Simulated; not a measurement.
# B3C: what a guessed cell relaxes into, part 2 of 2

Where does this trial cell of B3C go when cell and atoms are let free?

DFT PBE, scalar-relativistic, plane waves, PAW. The steps go on from the part before.

### Step 5. Spin check on a coarse mesh

File input.yaml:

```yaml
crystal:
  lattice:
    - [2.9055416039, 0.0, 0.0]
    - [0.0, 2.9055416039, 0.0]
    - [0.0, 0.0, 2.9055416039]
  atoms:
    - { symbol: B, position: [0.5, 0.0, 0.0] }
    - { symbol: B, position: [0.0, 0.5, 0.0] }
    - { symbol: B, position: [0.0, 0.0, 0.5] }
    - { symbol: C, position: [0.5, 0.5, 0.5], spin: 1.0 }
basis:
  ecutwfc: 420
kpoints:
  mp_grid: { grid: [6, 6, 6] }
hamiltonian:
  xc: pbe
scf:
  occupations: { method: gaussian, width: 0.1 }
  lower_state_search: "off"
output:
  forces: true
  stress: true
  eigenvalues: true
  populations: true
magnetization:
  spin_polarized: true
```

Run with:

```bash
dft run input.yaml --threads 1 --pin off --max-ram 2560MiB --backend cpu --events-out ev --progress --plain --runs-dir out
```

Log, shortened:

```text
[...]
SCF converged after 16 iterations
Magnetization: 0.0000 μB (6.5000 up, 6.5000 down)
Absolute magnetization: 0.0000 μB (∫|ρ↑−ρ↓|, with the PAW one-centre terms)
Spin contamination: 0.0000 ħ² per cell (⟨S²⟩ above its minimum at these occupations)
Per-site moments (μB) at R_I (Å): [(2.5494386354575287e-7, 0.8474928705941478), (2.5494386341550774e-7, 0.8474928705941478), (2.5494386353360504e-7, 0.8474928705941478), (1.3788552586901098e-7, 0.8474928705941478)]
Free energy (F): -709.699046 eV
[...]
E sigma→0 (E₀):  -709.695975 eV
Entropy (-TS):   -0.006142 eV (-1.535 meV/atom)
Fermi energy:    13.919570 eV
[...]
--- Forces (eV/Å), atoms counted from 1 ---
  atom   1  B      0.00000000    -0.00000000    -0.00000000
  atom   2  B      0.00000000     0.00000000     0.00000000
  atom   3  B      0.00000000     0.00000000     0.00000000
  atom   4  C      0.00000000    -0.00000000     0.00000000
[...]
--- Stress (GPa, compression-positive) ---
       -0.015072       0.000000       0.000000
        0.000000      -0.015072       0.000000
        0.000000       0.000000      -0.015072
  P = ⅓ Tr σ = -0.0151 GPa (-0.151 kbar)
--- Band table (eV; the first three rows and the last of 40) ---
  k-point 0 ↑: bands = ["-5.8269", "6.3440", "6.3440", "6.3440", "9.5951", "13.6500", "13.6500", "17.5472", "17.5472", "17.5472", "19.8262"]
[...]
--- Löwdin populations: 4 sites ---
  site symbol       q [e]    m [muB]
     0      B      2.9302     0.0000
     1      B      2.9302     0.0000
     2      B      2.9302     0.0000
     3      C      4.1171     0.0000
  spilling = 0.007097 (of n_electrons = 13.000000)
```

Run time: 1.3 s. Hardware: 1 thread of Arm Neoverse V2, shared host; peak memory 0.24 GiB.

Per atom:

```
atom  Löwdin electrons
  B1              2.93
  B2              2.93
  B3              2.93
  C4              4.12
```

The same cell is solved with trial moments on C. The largest site moment that stays is 0.00 μB and the cell's total 0.00 μB. The workflow keeps spin only above 0.25 μB on a site, so the next run goes without spin.

### Step 6. Relaxation on the finer mesh

The end of the coarse run is made exact in the group found at a tolerance of 0.06 Å and reduced to its primitive cell.

File input.yaml:

```yaml
crystal:
  lattice:
    - [2.9055416039, 0.0, 0.0]
    - [0.0, 2.9055416039, 0.0]
    - [0.0, 0.0, 2.9055416039]
  atoms:
    - { symbol: B, position: [0.5, 0.0, 0.0] }
    - { symbol: B, position: [0.0, 0.5, 0.0] }
    - { symbol: B, position: [0.0, 0.0, 0.5] }
    - { symbol: C, position: [0.5, 0.5, 0.5] }
basis:
  ecutwfc: 420
kpoints:
  mp_grid: { grid: [16, 16, 16] }
hamiltonian:
  xc: pbe
scf:
  occupations: { method: gaussian, width: 0.1 }
output:
  forces: true
  stress: true
  eigenvalues: true
  write_density: true
  write_potential: true
  elf: true
  volumetric_format: npy
relax:
  adjacent_minimum: "off"
  f_tol: 0.01
  max_steps: 80
  cell: { stress_tol: 0.05 }
```

Run with:

```bash
dft run input.yaml --threads 1 --pin off --max-ram 2560MiB --backend cpu --events-out ev --progress --plain --runs-dir out
```

Log:

```text
Warning: RAYON_NUM_THREADS=1 ignored (pool sized by the plan → 1); use --threads N
[... 9 set-up lines as earlier in the session ...]
Crystal: 4 atoms, lattice volume = 24.529 Å³
Basis set: ecut = 420 eV, 461 PW (Γ), exchange–correlation on 40×40×40 points (8 copies of the dense FFT grid, shifted against one another)
Bands: 11, of which v1, the nominal top of the filled ones, is band 7 counted from 1 (6 counted from 0)
[... 1 set-up line as earlier in the session ...]
Space group: Pm-3m (ITA 221), of the structure as read, at distance tolerance 2.9e-5 Å
k-points: 165 of 4096
[... 8 set-up lines as earlier in the session ...]
SCF iter   1: F=—  HF=-709.696080 eV  |F-HF|=—  |Δ(HF+E_count)|=         —  Δρ=6.40e-3  dr2=1.21e-2  ethr=1.77e-3  ⟨swp⟩=4.9  Hψ=10085  notcnv=0
preconditioner: auto → none  [metal: Δε(μ)=0.020 eV  Ē_g=11.863 eV  σ=0.100 eV  W_gap=0.11  n_scr=6 (ndim 8)  ℏωp=27.0 eV  f_vac=0.000  D(μ)=1.37/eV (n_scr^D=18)  sad-step TF]
SCF iter   2: F=—  HF=-709.695151 eV  |F-HF|=—  |Δ(HF+E_count)|=   9.29e-4  Δρ=4.37e-3  dr2=6.09e-3  ethr=9.32e-5  ⟨swp⟩=1.0  Hψ=3135  notcnv=0
SCF iter   3: F=—  HF=-709.693750 eV  |F-HF|=—  |Δ(HF+E_count)|=   1.40e-3  Δρ=3.16e-4  dr2=6.22e-6  ethr=4.68e-5  ⟨swp⟩=2.2  Hψ=2408  notcnv=0
SCF iter   4: F=—  HF=-709.693785 eV  |F-HF|=—  |Δ(HF+E_count)|=   3.48e-5  Δρ=3.42e-5  dr2=1.79e-7  ethr=4.79e-8  ⟨swp⟩=2.5  Hψ=2851  notcnv=0
iter 5 did not close the SCF: its close was put off for the readings that it lacked (scf_convergence_deferred on its scf_iter line)
SCF iter   5: F=-709.693785 eV  HF=-709.693785 eV  |F-HF|=1.19e-9  |Δ(HF+E_count)|=   5.62e-8  Δρ=5.41e-6  dr2=2.24e-9  ethr=1.38e-9  ⟨swp⟩=2.7  Hψ=2830  notcnv=0
SCF iter   6: F=-709.693785 eV  HF=-709.693785 eV  |F-HF|=1.05e-11  |Δ(HF+E_count)|=   1.32e-9  Δρ=6.20e-7  dr2=5.91e-11  ethr=1.73e-11  ⟨swp⟩=5.0  Hψ=8681  notcnv=0
SCF 1 converged in 6 iterations: F = -709.693785 eV  dr2 = 5.91e-11
relax step   1: F+E_penalty+E_count = -709.69378508 eV  Δ(F+E_penalty+E_count) = +0.000e0 eV  max|allowed force component| = 5.916e-31 eV/Å  Δτ_max = 0.0000 Å  P = +0.651 GPa  Ω = 24.529 Å³  (6 SCF iters, dr2 threshold 1.00e-7 eV, accepted)
Crystal: 4 atoms, lattice volume = 24.561 Å³
[... 2 set-up lines as earlier in the session ...]
iter 1 solved again at ethr=2.50e-8 eV; its pass at ethr=3.10e-3 eV (dr2=3.25e-6 eV) is discarded
SCF iter   1: F=—  HF=-709.693803 eV  |F-HF|=—  |Δ(HF+E_count)|=         —  Δρ=1.03e-4  dr2=3.26e-6  ethr=2.50e-8  ⟨swp⟩=1.0  Hψ=11572  notcnv=0
preconditioner: auto → none  [metal: Δε(μ)=0.012 eV  Ē_g=11.839 eV  σ=0.100 eV  W_gap=0.07  n_scr=6 (ndim 8)  ℏωp=27.0 eV  f_vac=0.000  D(μ)=1.37/eV (n_scr^D=18)]
SCF iter   2: F=—  HF=-709.693824 eV  |F-HF|=—  |Δ(HF+E_count)|=   2.02e-5  Δρ=4.43e-5  dr2=4.87e-7  ethr=2.50e-8  ⟨swp⟩=1.3  Hψ=2036  notcnv=0
iter 3 did not close the SCF: its close was put off for the readings that it lacked (scf_convergence_deferred on its scf_iter line)
SCF iter   3: F=-709.693823 eV  HF=-709.693823 eV  |F-HF|=2.93e-10  |Δ(HF+E_count)|=   1.12e-7  Δρ=3.98e-6  dr2=1.60e-9  ethr=3.75e-9  ⟨swp⟩=2.1  Hψ=2424  notcnv=0
iter 4 did not close the SCF: its close was put off for the readings that it lacked (scf_convergence_deferred on its scf_iter line)
SCF iter   4: F=-709.693823 eV  HF=-709.693823 eV  |F-HF|=5.68e-12  |Δ(HF+E_count)|=  3.61e-10  Δρ=3.33e-7  dr2=1.82e-11  ethr=1.23e-11  ⟨swp⟩=2.2  Hψ=2759  notcnv=0
iter 5 did not close the SCF: its close was put off for the readings that it lacked (scf_convergence_deferred on its scf_iter line)
SCF iter   5: F=-709.693823 eV  HF=-709.693823 eV  |F-HF|=0.00e0  |Δ(HF+E_count)|=  3.41e-13  Δρ=2.97e-8  dr2=9.27e-14  ethr=1.00e-12  ⟨swp⟩=1.0  Hψ=1815  notcnv=0
SCF iter   6: F=-709.693823 eV  HF=-709.693823 eV  |F-HF|=2.27e-13  |Δ(HF+E_count)|=  4.55e-13  Δρ=2.46e-9  dr2=1.06e-15  ethr=1.00e-12  ⟨swp⟩=2.9  Hψ=5762  notcnv=0
SCF 2 converged in 6 iterations: F = -709.693823 eV  dr2 = 1.06e-15
relax step   2: F+E_penalty+E_count = -709.69382349 eV  Δ(F+E_penalty+E_count) = -3.841e-5 eV  max|allowed force component| = 8.546e-31 eV/Å  Δτ_max = 0.0000 Å  P = +0.391 GPa  Ω = 24.561 Å³  energy of the carried Pulay correction = -6.592e-5 eV  (6 SCF iters, dr2 threshold 4.00e-7 eV, accepted)
Crystal: 4 atoms, lattice volume = 24.609 Å³
iter 1 solved again at ethr=5.64e-8 eV; its pass at ethr=3.10e-3 eV (dr2=7.34e-6 eV) is discarded
SCF iter   1: F=—  HF=-709.693764 eV  |F-HF|=—  |Δ(HF+E_count)|=         —  Δρ=1.55e-4  dr2=7.35e-6  ethr=5.64e-8  ⟨swp⟩=1.0  Hψ=11566  notcnv=0
preconditioner: auto → none  [metal: Δε(μ)=0.004 eV  Ē_g=11.820 eV  σ=0.100 eV  W_gap=0.02  n_scr=6 (ndim 8)  ℏωp=27.0 eV  f_vac=0.000  D(μ)=1.36/eV (n_scr^D=18)]
SCF iter   2: F=—  HF=-709.693784 eV  |F-HF|=—  |Δ(HF+E_count)|=   1.93e-5  Δρ=6.64e-5  dr2=1.10e-6  ethr=5.64e-8  ⟨swp⟩=1.3  Hψ=2026  notcnv=0
iter 3 did not close the SCF: its close was put off for the readings that it lacked (scf_convergence_deferred on its scf_iter line)
SCF iter   3: F=-709.693783 eV  HF=-709.693783 eV  |F-HF|=7.16e-10  |Δ(HF+E_count)|=   2.53e-7  Δρ=6.02e-6  dr2=3.66e-9  ethr=8.46e-9  ⟨swp⟩=2.1  Hψ=2420  notcnv=0
iter 4 did not close the SCF: its close was put off for the readings that it lacked (scf_convergence_deferred on its scf_iter line)
SCF iter   4: F=-709.693783 eV  HF=-709.693783 eV  |F-HF|=9.55e-12  |Δ(HF+E_count)|=  8.79e-10  Δρ=4.84e-7  dr2=3.68e-11  ethr=2.81e-11  ⟨swp⟩=2.2  Hψ=2672  notcnv=0
iter 5 did not close the SCF: its close was put off for the readings that it lacked (scf_convergence_deferred on its scf_iter line)
SCF iter   5: F=-709.693783 eV  HF=-709.693783 eV  |F-HF|=1.14e-13  |Δ(HF+E_count)|=  2.16e-12  Δρ=4.18e-8  dr2=1.91e-13  ethr=1.00e-12  ⟨swp⟩=1.1  Hψ=1880  notcnv=0
SCF iter   6: F=-709.693783 eV  HF=-709.693783 eV  |F-HF|=0.00e0  |Δ(HF+E_count)|=  1.14e-13  Δρ=3.45e-9  dr2=1.71e-15  ethr=1.00e-12  ⟨swp⟩=3.0  Hψ=6039  notcnv=0
SCF 3 converged in 6 iterations: F = -709.693783 eV  dr2 = 1.71e-15
relax step   3: F+E_penalty+E_count = -709.69378344 eV  Δ(F+E_penalty+E_count) = +4.005e-5 eV  max|allowed force component| = 2.876e-31 eV/Å  Δτ_max = 0.0000 Å  P = +0.001 GPa  Ω = 24.609 Å³  energy of the carried Pulay correction = -1.649e-4 eV  (6 SCF iters, dr2 threshold 3.82e-7 eV, accepted)
Initial wavefunctions: pseudopotential atomic-orbital guess (no wavefunctions were taken with the density)
iter 1 solved again at ethr=6.42e-9 eV; its pass at ethr=3.10e-3 eV (dr2=8.35e-7 eV) is discarded
SCF iter   1: F=—  HF=-709.693911 eV  |F-HF|=—  |Δ(HF+E_count)|=         —  Δρ=1.00e-5  dr2=3.35e-9  ethr=6.42e-9  ⟨swp⟩=3.0  Hψ=15547  notcnv=0
preconditioner: auto → none  [metal: Δε(μ)=0.005 eV  Ē_g=11.820 eV  σ=0.100 eV  W_gap=0.03  n_scr=6 (ndim 8)  ℏωp=27.0 eV  f_vac=0.000  D(μ)=1.37/eV (n_scr^D=18)]
SCF iter   2: F=—  HF=-709.693932 eV  |F-HF|=—  |Δ(HF+E_count)|=   2.10e-5  Δρ=4.91e-6  dr2=7.19e-10  ethr=2.58e-11  ⟨swp⟩=2.0  Hψ=2910  notcnv=0
iter 3 did not close the SCF: its close was put off for the readings that it lacked (scf_convergence_deferred on its scf_iter line)
SCF iter   3: F=-709.693932 eV  HF=-709.693932 eV  |F-HF|=1.32e-11  |Δ(HF+E_count)|=   2.48e-9  Δρ=4.79e-7  dr2=1.54e-11  ethr=5.53e-12  ⟨swp⟩=2.1  Hψ=2840  notcnv=0
iter 4 did not close the SCF: its close was put off for the readings that it lacked (scf_convergence_deferred on its scf_iter line)
SCF iter   4: F=-709.693932 eV  HF=-709.693932 eV  |F-HF|=1.59e-12  |Δ(HF+E_count)|=  1.41e-11  Δρ=1.54e-7  dr2=1.55e-12  ethr=1.00e-12  ⟨swp⟩=1.0  Hψ=1815  notcnv=0
iter 5 did not close the SCF: its close was put off for the readings that it lacked (scf_convergence_deferred on its scf_iter line)
SCF iter   5: F=-709.693932 eV  HF=-709.693932 eV  |F-HF|=2.27e-13  |Δ(HF+E_count)|=  1.59e-12  Δρ=6.74e-9  dr2=9.57e-15  ethr=1.00e-12  ⟨swp⟩=1.0  Hψ=1815  notcnv=0
iter 6 did not close the SCF: its close was put off for the readings that it lacked (scf_convergence_deferred on its scf_iter line)
SCF iter   6: F=-709.693932 eV  HF=-709.693932 eV  |F-HF|=1.14e-13  |Δ(HF+E_count)|=  1.14e-13  Δρ=1.62e-9  dr2=1.70e-16  ethr=1.00e-12  ⟨swp⟩=1.0  Hψ=1815  notcnv=0
SCF iter   7: F=-709.693932 eV  HF=-709.693932 eV  |F-HF|=3.41e-13  |Δ(HF+E_count)|=  2.27e-13  Δρ=1.57e-10  dr2=6.31e-18  ethr=1.00e-12  ⟨swp⟩=1.6  Hψ=4472  notcnv=0
SCF 4 converged in 7 iterations: F = -709.693932 eV  dr2 = 6.31e-18
relax step   4: F+E_penalty+E_count = -709.69393216 eV  Δ(F+E_penalty+E_count) = -1.487e-4 eV  max|allowed force component| = 2.753e-31 eV/Å  Δτ_max = 0.0000 Å  P = +0.013 GPa  Ω = 24.609 Å³  stress off target by 1.33e-2 GPa  SCF on the basis re-selected at this cell (its energy is not comparable with the rows above)  (7 SCF iters)
basis re-selected at this cell: Δ(F+E_penalty+E_count) = -1.487e-4 eV, ΔP = +0.012 GPa vs the last step (what re-selecting the basis moved, of the pressure what is left beyond the Pulay correction that the steps carried, after the strain that the cell walked since its last selection, with what the two solves' SCF thresholds leave and, on support functions, any second-order correction that the steps lacked; it is no measure of the basis error at this ecutwfc). This SCF's stress stands 1.33e-2 GPa from its target on what of the cell is left free (relax.cell.stress_tol is 5.00e-2 GPa) and its largest allowed force component is 2.75e-31 eV/Å (relax.f_tol is 1.00e-2 eV/Å): within both
SCF converged after 7 iterations
Free energy (F): -709.693932 eV
Harris-Foulkes:  -709.693932 eV  (|F-HF|=3.41e-13)
Internal energy: -709.687107 eV  (E = F + TS)
E sigma→0 (E₀):  -709.690520 eV
Entropy (-TS):   -0.006825 eV (-1.706 meV/atom)
Fermi energy:    13.964510 eV
--- Per-component energies (eV) ---
  E_band       = 74.935362
  E_kinetic    = 224.802734
  E_local      = -47.295595  (includes V_loc(G=0)·N_el)
  E_nonlocal   = 63.022704
  E_hartree    = 9.873083
  E_xc         = -143.622797
  E_vxc        = -173.190914  (∫ρ·V_xc dr)
  E_paw        = -332.797146  (= ΣΔE_a)
  E_vpaw       = -12.149730  (= ΣTr[D̂ρ^β])
  E_aug_tail   = -0.000003  (compensation charges beyond the density's cutoff)
  E_ewald      = -483.670088
  E_smearing   = -0.006825  (= −TS)
  E_closure    = -0.000000  (closes the sum)
  Σ components = -709.693932   (vs F -709.693932, Δ=0.00e0)
--- Forces (eV/Å), atoms counted from 1 ---
  atom   1  B     -0.00000000     0.00000000     0.00000000
  atom   2  B      0.00000000    -0.00000000    -0.00000000
  atom   3  B     -0.00000000     0.00000000     0.00000000
  atom   4  C      0.00000000     0.00000000     0.00000000
  max |Σ_I F_I| component: 4.77e-31 eV/Å
--- Stress (GPa, compression-positive) ---
        0.013263       0.000000       0.000000
        0.000000       0.013263      -0.000000
        0.000000      -0.000000       0.013263
  P = ⅓ Tr σ = 0.0133 GPa (0.133 kbar)
--- Band table (eV; the first three rows and the last of 165) ---
  k-point 0: bands = ["-5.8425", "6.3109", "6.3109", "6.3109", "9.5281", "13.5921", "13.5921", "17.4768", "17.4768", "17.4768", "19.7626"]
  k-point 1: bands = ["-5.7875", "5.8105", "6.3734", "6.3734", "9.8087", "13.6106", "13.9408", "17.3468", "17.3471", "17.3471", "19.6184"]
  k-point 2: bands = ["-5.6227", "4.7261", "6.5607", "6.5607", "10.2909", "13.6650", "14.9243", "16.8694", "16.8694", "16.9837", "19.4042"]
  k-point 164: bands = ["3.0225", "3.6273", "3.6273", "3.6273", "4.3238", "8.3206", "8.3206", "8.3206", "22.4769", "22.4769", "22.4769"]
--- Relaxed structure (3 steps of the walk, 3 accepted, 1 SCFs on fresh bases) ---
  F+E_penalty+E_count = -709.69393216 eV   max|allowed force component| = 2.753e-31 eV/Å   (the final SCF, on the basis selected at the relaxed cell)
  cell:  # Å, volume = 24.6094 Å³
    - [2.908710362470671, -3.5308715647099323e-34, 1.1234591342258874e-34]
    - [-3.5308715647099323e-34, 2.908710362470671, 4.012354050806741e-36]
    - [1.1234591342258874e-34, 4.012354050806741e-36, 2.908710362470671]
  atoms:
    - { symbol: B, position: [0.5, 4.045697880523494e-38, -5.394263840534953e-39] }
    - { symbol: B, position: [-4.3154110722141414e-38, 0.5, -5.394263840531696e-39] }
    - { symbol: B, position: [-4.315411072215478e-38, -1.348565960095618e-38, 0.5] }
    - { symbol: C, position: [0.5, 0.5, 0.5] }
```

Run time: 9.7 s. Hardware: 1 thread of Arm Neoverse V2, shared host; peak memory 0.33 GiB.

The steps of the relaxation:

```csv
step,energy from step 1 (eV/cell),largest force component (eV/Å),pressure (GPa),volume (Å³)
1,0.0000,0.0000,0.65,24.53
2,0.0000,0.0000,0.39,24.56
3,0.0000,0.0000,0.00,24.61
4,-0.0001,0.0000,0.01,24.61
```

Step 1 is the start. Step 4 repeats the geometry before it on a plane-wave basis chosen anew for that cell, so its energy need not be comparable with the rows above.

|  | before | after | change |
| --- | --- | --- | --- |
| a (Å) | 2.906 | 2.909 | +0.1 % |
| b (Å) | 2.906 | 2.909 | +0.1 % |
| c (Å) | 2.906 | 2.909 | +0.1 % |
| volume (Å³/atom) | 6.13 | 6.15 | +0.3 % |
| shortest distance (Å) | 2.055 | 2.057 | +0.1 % |
| space group (0.01 Å) | Pm-3m | Pm-3m | same |

Forces and stress were held to the start's 48 operations: a distortion of lower symmetry was not tested.

Density in a lattice plane of the grid's cell (edges 2.91 and 2.91 Å, at 0.500 of the third edge), which holds B and C.

Ten even steps from '0' (0.23 e/Å³) to '9' (1.59 e/Å³):
```
112222110000000001122221
122222110000000001122222
222222111111111111122222
222221111112221111112222
111111222333333322211111
111111233456665433211111
000111245678887654211100
000012356899999865321000
000012357899999875321000
000012357999999975321000
000012357899999875321000
000012356899999865321000
000111245678887654211100
111111233456665433211111
111111222333333322211111
222221111112221111112222
222222111111111111122222
122222110000000001122222
112222110000000001122221
001222110000000001122210
```
Columns run along the first of these edges and rows up along the second, over one cell in 24 and 20 even steps from the bottom left corner. Atoms in the plane (fractional): B at (1.00, 1.00), C at (0.50, 0.50).

ELF in the same plane.

Ten even steps from '0' (0.01) to '9' (0.74):
```
001246653221112235664210
112456654322222345665421
334566655444444455666543
566676666666666666667666
566666677888888877666666
445556789999999998765554
333456899998889999865433
222356899875557899865322
112357899753235799875321
112357899742124799875321
112357899753235799875321
222356899875557899865322
333456899998889999865433
445556789999999998765554
566666677888888877666666
566676666666666666667666
334566655444444455666543
112456654322222345665421
001246653221112235664210
000245553211111235554200
```
Columns run along the first of these edges and rows up along the second, over one cell in 24 and 20 even steps from the bottom left corner. Atoms in the plane (fractional): B at (1.00, 1.00), C at (0.50, 0.50).

Both are smooth fields of the valence electrons: close to the nuclei they are not physical.

The highest ELF values outside the cores: 0.75 in the shell around C, 0.6 Å from C; 0.63 on the B–B line, 0.9 Å from B.

### Step 7. Results

What follows sums up all 2 parts. Changes of volume or cell count from the first structure of part 1.

| quantity | value |
| --- | --- |
| symmetry at the end (tolerance 0.05 Å) | space group Pm-3m (No. 221) |
| conventional cell | a = 2.909 Å, b = 2.909 Å, c = 2.909 Å, α = 90.00°, β = 90.00°, γ = 90.00° |
| volume | 6.15 Å³/atom |
| energy over the elements | +2.25 eV/atom |
| gap on the mesh | none (metal) |

The space group Pm-3m (No. 221) is kept, and the volume per atom shrinks by 36.6 % from the first guess. The formation energy is positive, so the separate elements lie lower. No finished test with a distortion of lower symmetry is shown, so the end may be a saddle point. Other magnetic orders were not searched.
